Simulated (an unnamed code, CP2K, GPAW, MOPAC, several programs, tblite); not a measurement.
# What cheap methods get right for Na3BrO, part 2 of 2

Na3BrO is computed with 10 methods, up to r2SCAN.

Several programs; a static lattice, no spin polarisation.

## (5) PBE/DZVP (small basis, CP2K 2026.2)

A small atomic basis brings errors of its own in gap and pressure, and the grid adds noise to the pressure.

run.inp

```
&GLOBAL
 PROJECT run
 RUN_TYPE ENERGY_FORCE
 PRINT_LEVEL LOW
&END GLOBAL
&FORCE_EVAL
 METHOD QS
 STRESS_TENSOR ANALYTICAL
 &DFT
  BASIS_SET_FILE_NAME BASIS_MOLOPT
  POTENTIAL_FILE_NAME GTH_POTENTIALS
  &QS
   EXTRAPOLATION USE_GUESS
  &END QS
  &MGRID
   CUTOFF 700
   REL_CUTOFF 50
  &END MGRID
  &XC
   &XC_FUNCTIONAL PBE
   &END XC_FUNCTIONAL
  &END XC
  &KPOINTS
   SCHEME MONKHORST-PACK 5 5 5
   SYMMETRY F
   FULL_GRID F
  &END KPOINTS
  &SCF
   ADDED_MOS 11
   EPS_SCF 1e-6
   MAX_SCF 80
   &DIAGONALIZATION
   &END DIAGONALIZATION
   &MIXING
    METHOD BROYDEN_MIXING
    ALPHA 0.3
   &END MIXING
   &SMEAR
    METHOD FERMI_DIRAC
    ELECTRONIC_TEMPERATURE [K] 232
   &END SMEAR
   &PRINT
    &ITERATION_INFO
    &END ITERATION_INFO
   &END PRINT
  &END SCF
  &PRINT
   &BAND_STRUCTURE
    FILE_NAME bands.bs
    ADDED_MOS 6
    &KPOINT_SET
     UNITS B_VECTOR
     SPECIAL_POINT 0.00000000 0.00000000 0.00000000
     NPOINTS 0
    &END KPOINT_SET
    &KPOINT_SET
     UNITS B_VECTOR
     SPECIAL_POINT 0.00000000 0.50000000 0.00000000
     NPOINTS 0
    &END KPOINT_SET
    &KPOINT_SET
     UNITS B_VECTOR
     SPECIAL_POINT 0.50000000 0.50000000 0.00000000
     NPOINTS 0
    &END KPOINT_SET
    &KPOINT_SET
     UNITS B_VECTOR
     SPECIAL_POINT 0.50000000 0.50000000 0.50000000
     NPOINTS 0
    &END KPOINT_SET
    &KPOINT_SET
     UNITS B_VECTOR
     SPECIAL_POINT 0.25000000 0.00000000 0.00000000
     NPOINTS 0
    &END KPOINT_SET
    &KPOINT_SET
     UNITS B_VECTOR
     SPECIAL_POINT 0.00000000 0.25000000 0.00000000
     NPOINTS 0
    &END KPOINT_SET
    &KPOINT_SET
     UNITS B_VECTOR
     SPECIAL_POINT 0.00000000 0.00000000 0.25000000
     NPOINTS 0
    &END KPOINT_SET
    &KPOINT_SET
     UNITS B_VECTOR
     SPECIAL_POINT 0.25000000 0.25000000 0.00000000
     NPOINTS 0
    &END KPOINT_SET
    &KPOINT_SET
     UNITS B_VECTOR
     SPECIAL_POINT 0.25000000 0.00000000 0.25000000
     NPOINTS 0
    &END KPOINT_SET
    &KPOINT_SET
     UNITS B_VECTOR
     SPECIAL_POINT 0.00000000 0.25000000 0.25000000
     NPOINTS 0
    &END KPOINT_SET
    &KPOINT_SET
     UNITS B_VECTOR
     SPECIAL_POINT 0.25000000 0.25000000 0.25000000
     NPOINTS 0
    &END KPOINT_SET
   &END BAND_STRUCTURE
  &END PRINT
 &END DFT
 &SUBSYS
  &CELL
   A 4.53596761 0.00000000 0.00000000
   B -0.00000000 4.53596761 0.00000000
   C 0.00000000 -0.00000000 4.53596761
  &END CELL
  &COORD
   SCALED
   Br 0.00000000 -0.00000000 0.00000000
   O 0.50000000 0.50000000 0.50000000
   Na 0.50000000 0.50000000 -0.00000000
   Na 0.50000000 -0.00000000 0.50000000
   Na 0.00000000 0.50000000 0.50000000
  &END COORD
  &KIND Br
   BASIS_SET DZVP-MOLOPT-SR-GTH
   POTENTIAL GTH-PBE
  &END KIND
  &KIND O
   BASIS_SET DZVP-MOLOPT-SR-GTH
   POTENTIAL GTH-PBE
  &END KIND
  &KIND Na
   BASIS_SET DZVP-MOLOPT-SR-GTH
   POTENTIAL GTH-PBE
  &END KIND
 &END SUBSYS
 &PRINT
  &STRESS_TENSOR
  &END STRESS_TENSOR
  &FORCES
  &END FORCES
 &END PRINT
&END FORCE_EVAL
```

Started as:

```
$ cp2k.psmp -i run.inp
```

The program printed, cut to the lines that bear on the results:

```text
[...]
 CP2K| version string:                                       CP2K version 2026.2
[...]
                             - Atoms:                                          5
[...]
                             - Spherical basis functions:                     53
[...]
 Number of electrons:                                                         40
[...]
     1 NoMix/Diag. 0.30E+00     0.93670260      -173.2355653880 -1.73E+02
[...]
    13 Broy./Diag. 0.30E+00     0.00000076      -173.0897119894  2.33E-05
  *** SCF run converged in    13 steps ***
[...]
  Overlap energy of the core charge distribution:               0.00000000000000
  Self energy of the core charge distribution:               -449.99946556757453
  Core Hamiltonian energy:                                    121.30585255206590
  Hartree energy:                                             183.49584289216327
  Exchange-correlation energy:                                -27.89194186604589
  Electronic entropic energy:                                  -0.00000000000000
  Fermi energy:                                                 0.14748832821691
  Total energy:                                              -173.08971198939125
  Total energy (extrapolated to T->0):                       -173.08971198939125
[...]
 ENERGY| Total FORCE_EVAL ( QS ) energy [hartree]           -173.089735890614435
 FORCES| Atomic forces [hartree/bohr]
 FORCES|   Atom     x               y               z               |f|
 FORCES|      1  2.96941578E-12  2.99475839E-12  3.03058502E-12   5.19330853E-12
 FORCES|      2 -1.43783106E-11 -1.43697187E-11 -1.43705213E-11   2.48945077E-11
 FORCES|      3 -6.36835455E-12 -6.36128289E-12  5.44421522E-09   5.44422266E-09
 FORCES|      4 -6.36983634E-12  5.44422414E-09 -6.36634551E-12   5.44423159E-09
 FORCES|      5  5.44423779E-09 -6.41883163E-12 -6.40898541E-12   5.44424535E-09
 FORCES| Sum     5.42009071E-09  5.42006906E-09  5.42009995E-09
 FORCES| Total atomic force                                       9.38786533E-09
[...]
```

Hardware: 2 threads of Arm Neoverse V1, shared host.

Gap 2.01 eV; pressure 2.1 GPa.

Further single points at scaled volumes (the reference cell, shape and fractional coordinates held; logs not shown):

```
volume (Å³/atom)  energy (meV/atom, from the lowest)
           16.43                                62.9
           17.55                                17.3
           18.67                                 7.3
           19.79                                 0.0
           20.91                                 4.9
```

No fit is made from these points.

## (6) GLLB-SC (model potential, GPAW 26.7.0)

GLLB-SC adds a derivative discontinuity to the Kohn-Sham gap; it has no energy to relax with.

run.py

```python
import json
from ase import Atoms
from gpaw import GPAW, PW, FermiDirac

atoms = Atoms(['Br', 'O', 'Na', 'Na', 'Na'],
              cell=[[4.53596762, 0.0, 0.0], [0.0, 4.53596762, 0.0], [0.0, 0.0, 4.53596762]],
              scaled_positions=[[0.0, 0.0, 0.0], [0.5, 0.5, 0.5], [0.5, 0.5, 0.0], [0.5, 0.0, 0.5], [0.0, 0.5, 0.5]],
              pbc=True)
calc = GPAW(mode=PW(400), xc='GLLBSC', kpts={'size': (4, 4, 4), 'gamma': True},
            occupations=FermiDirac(0.02), maxiter=100, legacy_gpaw=True, txt='gpaw.txt')
atoms.calc = calc
res = {'energy': atoms.get_potential_energy(force_consistent=True)}
res['electrons'] = calc.get_number_of_electrons()
res['k'] = calc.get_ibz_k_points().tolist()
res['levels'] = [calc.get_eigenvalues(kpt=i).tolist() for i in range(len(res['k']))]
points = [[0.0, 0.0, 0.0], [0.0, 0.5, 0.0], [0.5, 0.5, 0.0], [0.5, 0.5, 0.5]]
bands = calc.fixed_density(kpts=points, symmetry='off', nbands=round(res['electrons']) // 2 + 6, convergence={'bands': -2}, txt='bands.txt')
res['points'] = [bands.get_eigenvalues(kpt=i).tolist() for i in range(len(points))]
homo, lumo = bands.get_homo_lumo()
potential = calc.hamiltonian.xc.response.calculate_discontinuity_potential(homo, lumo)
res['discontinuity'] = bands.hamiltonian.xc.response.calculate_discontinuity(potential)
json.dump(res, open('results.json', 'w'))
print('free energy (eV):', round(res['energy'], 5))
```

Started as:

```
$ python run.py
```

The program printed, cut to the lines that bear on the results:

```text
[...]
  mode: {ecut: 400.0,
[...]
    cutoffs:
[...]
  Cutoff energy: 400.000 eV
[...]
  Total Charge: 0.000000
[...]
Number of atoms: 5
[...]
Number of bands in calculation: 25
Number of valence electrons: 34
[...]
iter:   1   -23.930992
[...]
iter:  18   -16.010957c  -8.65c -5.14c
Converged after 18 iterations.
Dipole moment: (-0.000000, -0.000000, -0.000000) |e|*Ang
Energy contributions relative to reference atoms: (reference = -86110.385599)
Kinetic:        +40.207294
Potential:      -31.756873
External:        +0.000000
XC:             -24.611766
Entropy (-ST):   -0.000000
Local:           +0.150389
SIC:             +0.000000
--------------------------
Free energy:    -16.010957
Extrapolated:   -16.010957
GLLBSC response reference energy: -0.97429 eV (from HOMO)
[...]
 Kpt  Band  Eigenvalues  Occupancy
  0    15     -0.97453    2.00000
  0    16     -0.97453    2.00000
  0    17      2.90351    0.00000
  0    18      5.73547    0.00000
  1    15     -1.02755    2.00000
  1    16     -1.02744    2.00000
  1    17      3.80654    0.00000
  1    18      5.96471    0.00000
Fermi level: 0.41110
Gap: 3.878 eV
Transition (v -> c):
  (s=0, k=0, n=16, [0.00, 0.00, 0.00]) -> (s=0, k=0, n=17, [0.00, 0.00, 0.00])
No difference between direct/indirect transitions
free energy (eV): -16.01096
```

Hardware: 1 thread of Arm Neoverse V1, shared host.

Kohn-Sham gap 3.88 eV; with the derivative discontinuity of 1.78 eV the gap is 5.66 eV.

## (7) PBE (plane waves, the unnamed code)

input.yaml

```yaml
crystal:
  lattice:
    - [4.535967615, 0.0, 0.0]
    - [0.0, 4.535967615, 0.0]
    - [0.0, 0.0, 4.535967615]
  atoms:
    - { symbol: Br, position: [0.0, 0.0, 0.0] }
    - { symbol: O, position: [0.5, 0.5, 0.5] }
    - { symbol: Na, position: [0.5, 0.5, 0.0] }
    - { symbol: Na, position: [0.5, 0.0, 0.5] }
    - { symbol: Na, position: [0.0, 0.5, 0.5] }
kpoints:
  mp_grid: { grid: [6, 6, 6] }
  band_path:
    path: [[0.0, 0.0, 0.0], [0.0, 0.5, 0.0], [0.5, 0.5, 0.0], [0.5, 0.5, 0.5]]
    npoints: 1
hamiltonian:
  xc: pbe
scf:
  occupations: { method: fixed }
  n_extra_bands: 5
output:
  forces: true
  stress: true
  eigenvalues: true
```

Started as:

```
$ dft run input.yaml --threads 2 --pin off --max-ram 3686MiB --backend cpu --events-out ev --progress --plain --runs-dir out
```

The program printed:

```text
Warning: RAYON_NUM_THREADS=2 ignored (pool sized by the plan → 2); use --threads N
scf.n_extra_bands = 5 over 20 filled bands (N_el = 40.0): the run solves 25 bands
Engine: dft, aarch64-unknown-linux-gnu
Pseudopotentials: kind: paw
Pseudopotential: Br, paw, valence charge 7, recommended cutoff 420 eV (normal), Br.paw
Pseudopotential: O, paw, valence charge 6, recommended cutoff 420 eV (normal), O.paw
Pseudopotential: Na, paw, valence charge 9, recommended cutoff 420 eV (normal), Na.paw
Functional definition: PBE
  parameter kappa = 0.804
  parameter beta = 0.06672455060314922
  exchange = pbe_x(kappa = kappa, mu = beta*pi^2/3)
  correlation = pbe_c(beta = beta)
Crystal: 5 atoms, lattice volume = 93.328 Å³
Basis set: ecut = 420 eV, 1839 PW (Γ), exchange–correlation on 64×64×64 points (8 copies of the dense FFT grid, shifted against one another)
Bands: 25, of which v1, the nominal top of the filled ones, is band 20 counted from 1 (19 counted from 0)
Symmetry: 48 space group operations
Space group: Pm-3m (ITA 221), of the structure as read, at distance tolerance 4.5e-5 Å
k-points: 20 of 216
Non-local potential: Br, projectors of the file, l = 0: 2, l = 1: 2, l = 2: 2
Non-local potential: O, projectors of the file, l = 0: 2, l = 1: 2, l = 2: 1
Non-local potential: Na, projectors of the file, l = 0: 3, l = 1: 2, l = 2: 1
PAW form: soft (Blöchl's): semilocal exchange-correlation on the pseudo side does not see the compensation charge
PAW one-centre angular grid: Br, 110 points (default); XC on 64 Gauss nodes
PAW one-centre angular grid: O, 110 points (default); XC on 64 Gauss nodes
PAW one-centre angular grid: Na, 110 points (default); XC on 64 Gauss nodes
Initial density: superposition of atomic densities (neutral atoms: chi_scale 0, normalization atom), corrected by the library's trained network
Initial wavefunctions: pseudopotential atomic-orbital guess
Functional: x = pbe(κ = 0.804, μ = 0.2195149727645171), c = pbe(β = 0.06672455060314922)
SCF iter   1: F=—  HF=-7814.283343 eV  |F-HF|=—  |Δ(HF+E_count)|=         —  Δρ=2.02e-3  dr2=7.13e-3  ethr=1.77e-3  ⟨swp⟩=5.2  Hψ=1808  notcnv=0  defer=50
preconditioner: auto → Resta (q_TF=auto, 2.369 Å⁻¹)  ε∞=2.2  [insulator: Δε(μ)=2.095 eV  Ē_g=20.318 eV  n_scr=18 (ndim 8)  ℏωp=22.4 eV  f_vac=0.012  ε∞_Penn≈2.2]
SCF iter   2: F=—  HF=-7814.281530 eV  |F-HF|=—  |Δ(HF+E_count)|=   1.81e-3  Δρ=2.04e-3  dr2=2.72e-3  ethr=1.78e-5  ⟨swp⟩=2.2  Hψ=867  notcnv=0  defer=56
SCF iter   3: F=—  HF=-7814.281069 eV  |F-HF|=—  |Δ(HF+E_count)|=   4.60e-4  Δρ=4.36e-4  dr2=3.83e-4  ethr=6.80e-6  ⟨swp⟩=2.0  Hψ=652  notcnv=0  defer=54
SCF iter   4: F=—  HF=-7814.281098 eV  |F-HF|=—  |Δ(HF+E_count)|=   2.86e-5  Δρ=2.83e-4  dr2=1.14e-4  ethr=9.58e-7  ⟨swp⟩=2.0  Hψ=680  notcnv=0  defer=56
SCF iter   5: F=—  HF=-7814.281072 eV  |F-HF|=—  |Δ(HF+E_count)|=   2.58e-5  Δρ=1.47e-4  dr2=3.21e-5  ethr=2.84e-7  ⟨swp⟩=2.0  Hψ=532  notcnv=0  defer=25
SCF iter   6: F=—  HF=-7814.279731 eV  |F-HF|=—  |Δ(HF+E_count)|=   1.34e-3  Δρ=6.41e-5  dr2=6.38e-6  ethr=8.03e-8  ⟨swp⟩=2.0  Hψ=704  notcnv=0  defer=20
SCF iter   7: F=—  HF=-7814.279730 eV  |F-HF|=—  |Δ(HF+E_count)|=   1.81e-6  Δρ=2.56e-5  dr2=9.06e-7  ethr=1.59e-8  ⟨swp⟩=2.0  Hψ=572  notcnv=0  defer=20
SCF iter   8: F=-7814.279729 eV  HF=-7814.279729 eV  |F-HF|=6.14e-8  |Δ(HF+E_count)|=   2.80e-7  Δρ=6.75e-6  dr2=7.74e-8  ethr=2.50e-10  ⟨swp⟩=9.6  Hψ=2724  notcnv=0
SCF 1 converged in 8 iterations: F = -7814.279729 eV  dr2 = 7.74e-8
NSCF: frozen V_eff on 4 k-points
SCF converged after 8 iterations
Free energy (F): -7814.279729 eV
Harris-Foulkes:  -7814.279729 eV  (|F-HF|=6.14e-8)
Internal energy: -7814.279729 eV  (E = F + TS)
E sigma→0 (E₀):  -7814.279729 eV
Fermi energy:    3.700719 eV
--- Per-component energies (eV) ---
  E_band       = -632.219991
  E_kinetic    = 673.278583
  E_local      = -4483.440747  (includes V_loc(G=0)·N_el)
  E_nonlocal   = 464.407489
  E_hartree    = 1615.459772
  E_xc         = -458.178729
  E_vxc        = -351.831297  (∫ρ·V_xc dr)
  E_paw        = -3193.506740  (= ΣΔE_a)
  E_vpaw       = -165.558426  (= ΣTr[D̂ρ^β])
  E_aug_tail   = 0.002357  (compensation charges beyond the density's cutoff)
  E_ewald      = -2432.301712
  E_smearing   = -0.000000  (= −TS)
  E_closure    = -0.000000  (closes the sum)
  Σ components = -7814.279729   (vs F -7814.279729, Δ=0.00e0)
--- Forces (eV/Å), atoms counted from 1 ---
  atom   1  Br    -0.00000000     0.00000000     0.00000000
  atom   2  O      0.00000000    -0.00000000     0.00000000
  atom   3  Na     0.00000000    -0.00000000    -0.00000000
  atom   4  Na     0.00000000    -0.00000000     0.00000000
  atom   5  Na     0.00000000    -0.00000000    -0.00000000
  max |Σ_I F_I| component: 1.75e-28 eV/Å
--- Stress (GPa, compression-positive) ---
        1.613706       0.000000       0.000000
        0.000000       1.613706       0.000000
        0.000000       0.000000       1.613706
  P = ⅓ Tr σ = 1.6137 GPa (16.137 kbar)
--- Band table (eV; the first three rows and the last of 20) ---
[... 4 lines left out ...]
```

Run time: 1.7 s. Hardware: 2 threads of Arm Neoverse V1, shared host; peak memory 0.34 GiB.

Gap 2.02 eV; pressure 1.6 GPa.

An earlier relaxation at this level, not shown, gives 19.55 Å³ an atom.

Further single points at scaled volumes (its own cell, shape and fractional coordinates held; logs not shown):

```
volume (Å³/atom)  energy (meV/atom, from the lowest)
           18.38                                 7.7
           18.96                                 1.8
           19.55                                 0.0
           20.14                                 1.6
           20.72                                 6.2
```

A third-order Birch-Murnaghan fit gives V₀ = 19.55 Å³ an atom and B₀ = 31 GPa, with shape and fractional coordinates held.

## (8) r2SCAN (plane waves, the unnamed code)

Changes to input.yaml since step 7:

```diff
@@ -17,3 +17,3 @@
 hamiltonian:
-  xc: pbe
+  xc: r2scan
 scf:
```

Started as:

```
$ dft run input.yaml --threads 2 --pin off --max-ram 3686MiB --backend cpu --events-out ev --progress --plain --runs-dir out
```

The program printed, cut to the lines that bear on the results:

```text
Warning: RAYON_NUM_THREADS=2 ignored (pool sized by the plan → 2); use --threads N
scf.n_extra_bands = 5 over 20 filled bands (N_el = 40.0): the run solves 25 bands
[...]
[... 1 set-up line as earlier in the session ...]
Pseudopotential: Br, paw, valence charge 7, recommended cutoff 500 eV (meta_gga), Br.paw
Pseudopotential: O, paw, valence charge 6, recommended cutoff 500 eV (meta_gga), O.paw
Pseudopotential: Na, paw, valence charge 9, recommended cutoff 500 eV (meta_gga), Na.paw
Functional definition: r2SCAN
[...]
Crystal: 5 atoms, lattice volume = 93.328 Å³
Basis set: ecut = 500 eV, 2373 PW (Γ), exchange–correlation on 144×144×144 points (64 copies of the dense FFT grid, shifted against one another)
Bands: 25, of which v1, the nominal top of the filled ones, is band 20 counted from 1 (19 counted from 0)
[... 2 set-up lines as earlier in the session ...]
[...]
SCF iter   7: F=-7832.478418 eV  HF=-7832.478418 eV  |F-HF|=1.41e-8  |Δ(HF+E_count)|=   2.93e-7  Δρ=3.68e-6  dr2=1.01e-8  dr2_τ=1.12e-9  ethr=2.50e-10  ⟨swp⟩=10.5  Hψ=2452  notcnv=0
[...]
NSCF: frozen V_eff on 4 k-points
SCF converged after 7 iterations
Free energy (F): -7832.478418 eV
[...]
E sigma→0 (E₀):  -7832.478418 eV
Fermi energy:    3.434494 eV
[...]
--- Forces (eV/Å), atoms counted from 1 ---
  atom   1  Br     0.00000000     0.00000000    -0.00000000
  atom   2  O      0.00000000    -0.00000000     0.00000000
  atom   3  Na     0.00000000     0.00000000     0.00000000
  atom   4  Na     0.00000000    -0.00000000    -0.00000000
  atom   5  Na     0.00000000     0.00000000     0.00000000
[...]
--- Stress (GPa, compression-positive) ---
       -0.003822       0.000000       0.000000
        0.000000      -0.003822       0.000000
        0.000000       0.000000      -0.003822
  P = ⅓ Tr σ = -0.0038 GPa (-0.038 kbar)
--- Band table (eV; the first three rows and the last of 20) ---
[... band rows left out ...]
[...]
```

It took 4.6 s on 2 threads of Arm Neoverse V1, shared host; peak memory 0.55 GiB.

Gap 2.61 eV; pressure 0.0 GPa.

An earlier relaxation at this level, not shown, gives 18.67 Å³ an atom.

Further single points at scaled volumes (its own cell, shape and fractional coordinates held; logs not shown):

```
volume (Å³/atom)  energy (meV/atom, from the lowest)
           17.55                                 8.4
           18.11                                 2.0
           18.67                                 0.0
           19.23                                 1.8
           19.79                                 6.8
```

A third-order Birch-Murnaghan fit gives V₀ = 18.66 Å³ an atom and B₀ = 36 GPa, with shape and fractional coordinates held.

## (9) The ladder

Run the same way but not shown above: PM6, PBE/SZV, coarse PBE.

Gap and time are those of the single point on the reference cell; the volume comes from each method's relaxation, or else from its energy curve; the modulus is at fixed shape. Times are rough (shared host). GLLB-SC's gap includes its derivative discontinuity.

```
           method                 kind  gap (eV)  volume (Å³/atom)  B₀ (GPa)  atoms computed  CPU time
              PM6       semi-empirical      9.74                 –         –              40         –
              PM7       semi-empirical     13.17             17.67       112              40         –
GFN1-xTB (tblite)        tight binding      0.05                 –         –              40         –
GFN2-xTB (tblite)        tight binding      0.02                 –         –              40         –
         PBE/DZVP          small basis      2.01                 –         –               5         –
          PBE/SZV          small basis      0.83                 –         –               5         –
       coarse PBE  low cutoff and mesh      1.99                 –         –               5    0.81 s
          GLLB-SC      model potential      5.66                 –         –               5         –
              PBE          plane waves      2.02             19.55        31               5     3.2 s
           r2SCAN          plane waves      2.61             18.67        36               5       9 s
```

## (10) What came out

This closing draws on all 2 parts.

| quantity | value |
| --- | --- |
| r2SCAN | gap 2.61 eV, 18.67 Å³/atom, B₀ 36 GPa |
| gap: nearest and farthest of the other methods | PBE/DZVP (-0.60 eV), PM7 (+10.56 eV) |

**Reading.** For the gap, of the 8 methods compared (full PBE left aside), PBE/DZVP comes nearest to r2SCAN and PM7 is farthest. A minimal basis or a coarse cutoff and mesh shifts results by its own error, so closeness to r2SCAN can be chance. Cluster runs see only the k-points that fold onto the zone centre, so their gaps can miss the band edges. GLLB-SC is compared with its derivative discontinuity added. No volume is given for PM6, GFN1-xTB (tblite), GFN2-xTB (tblite), PBE/DZVP, PBE/SZV, coarse PBE, which can hide a larger miss. r2SCAN is a yardstick, not the truth: it usually gives gaps below the measured ones.
